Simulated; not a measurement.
# NaSiNO: the cost of one run

Method: DFT PBE, scalar-relativistic, plane waves, PAW.

**1. The system as given**

Symmetry: Cm, No. 8, monoclinic system. The conventional cell has a = 8.790 Å, b = 9.489 Å, c = 6.016 Å, α = 90.00°, β = 132.93°, γ = 90.00°. Na (site symmetry m) has 1 O at 2.19 Å and 1 N at 2.24 Å as nearest neighbours. C (site symmetry m) has 1 N at 1.20 Å and 1 O at 1.23 Å as nearest neighbours. N (site symmetry m) has 1 C at 1.20 Å as nearest neighbours. O (site symmetry m) is surrounded by 1 C at 1.23 Å.

Coordinates:

```xyz
4
Lattice="4.3952 -4.7443 0.0000 4.3952 4.7443 0.0000 -4.0968 0.0000 4.4049" Properties=species:S:1:pos:R:3 pbc="T T T"
Na    6.5996    0.0000    1.8928
C     0.0546    0.0000    0.0402
N    -0.0455    0.0000    1.2333
O     4.8559    0.0000    3.2207
```

The structure comes from the Materials Project (structure only).

**2. Substitution of an element, cell strained: C → Si, first probe**

Against the listed cell: Si takes all sites of C, and lengths are scaled by 1.055 as a first guess of the size; strain xx, yy, zz, yz, xz, xy = -2.5, -3.6, -4.3, +0.0, +0.1, +0.0 %; atoms moved by 0.25 Å root mean square, at most 0.32 Å.

File input.yaml:

```yaml
crystal:
  lattice:
    - [4.5238015269, -4.8247379922, 0.0053809497]
    - [4.5238015269, 4.8247379922, 0.0053809497]
    - [-4.2113090682, 0.0, 4.4434095955]
  atoms:
    - { symbol: Na, position: [0.990415717, 0.990415717, 0.4415712269] }
    - { symbol: Si, position: [0.0310869249, 0.0310869249, 0.0129664195] }
    - { symbol: "N", position: [0.0917868968, 0.0917868968, 0.2854235862] }
    - { symbol: O, position: [0.8667114613, 0.8667114613, 0.7100397674] }
basis:
  ecutwfc: 420
kpoints:
  mp_grid: { grid: [4, 4, 4] }
hamiltonian:
  xc: pbe
scf:
  occupations: { method: gaussian, width: 0.1 }
output:
  forces: true
  stress: true
  eigenvalues: true
```

What time and memory should one allow on 1 thread of an x86-64 CPU, shared host?

About 3.5 s, with a peak of 0.45 GiB.
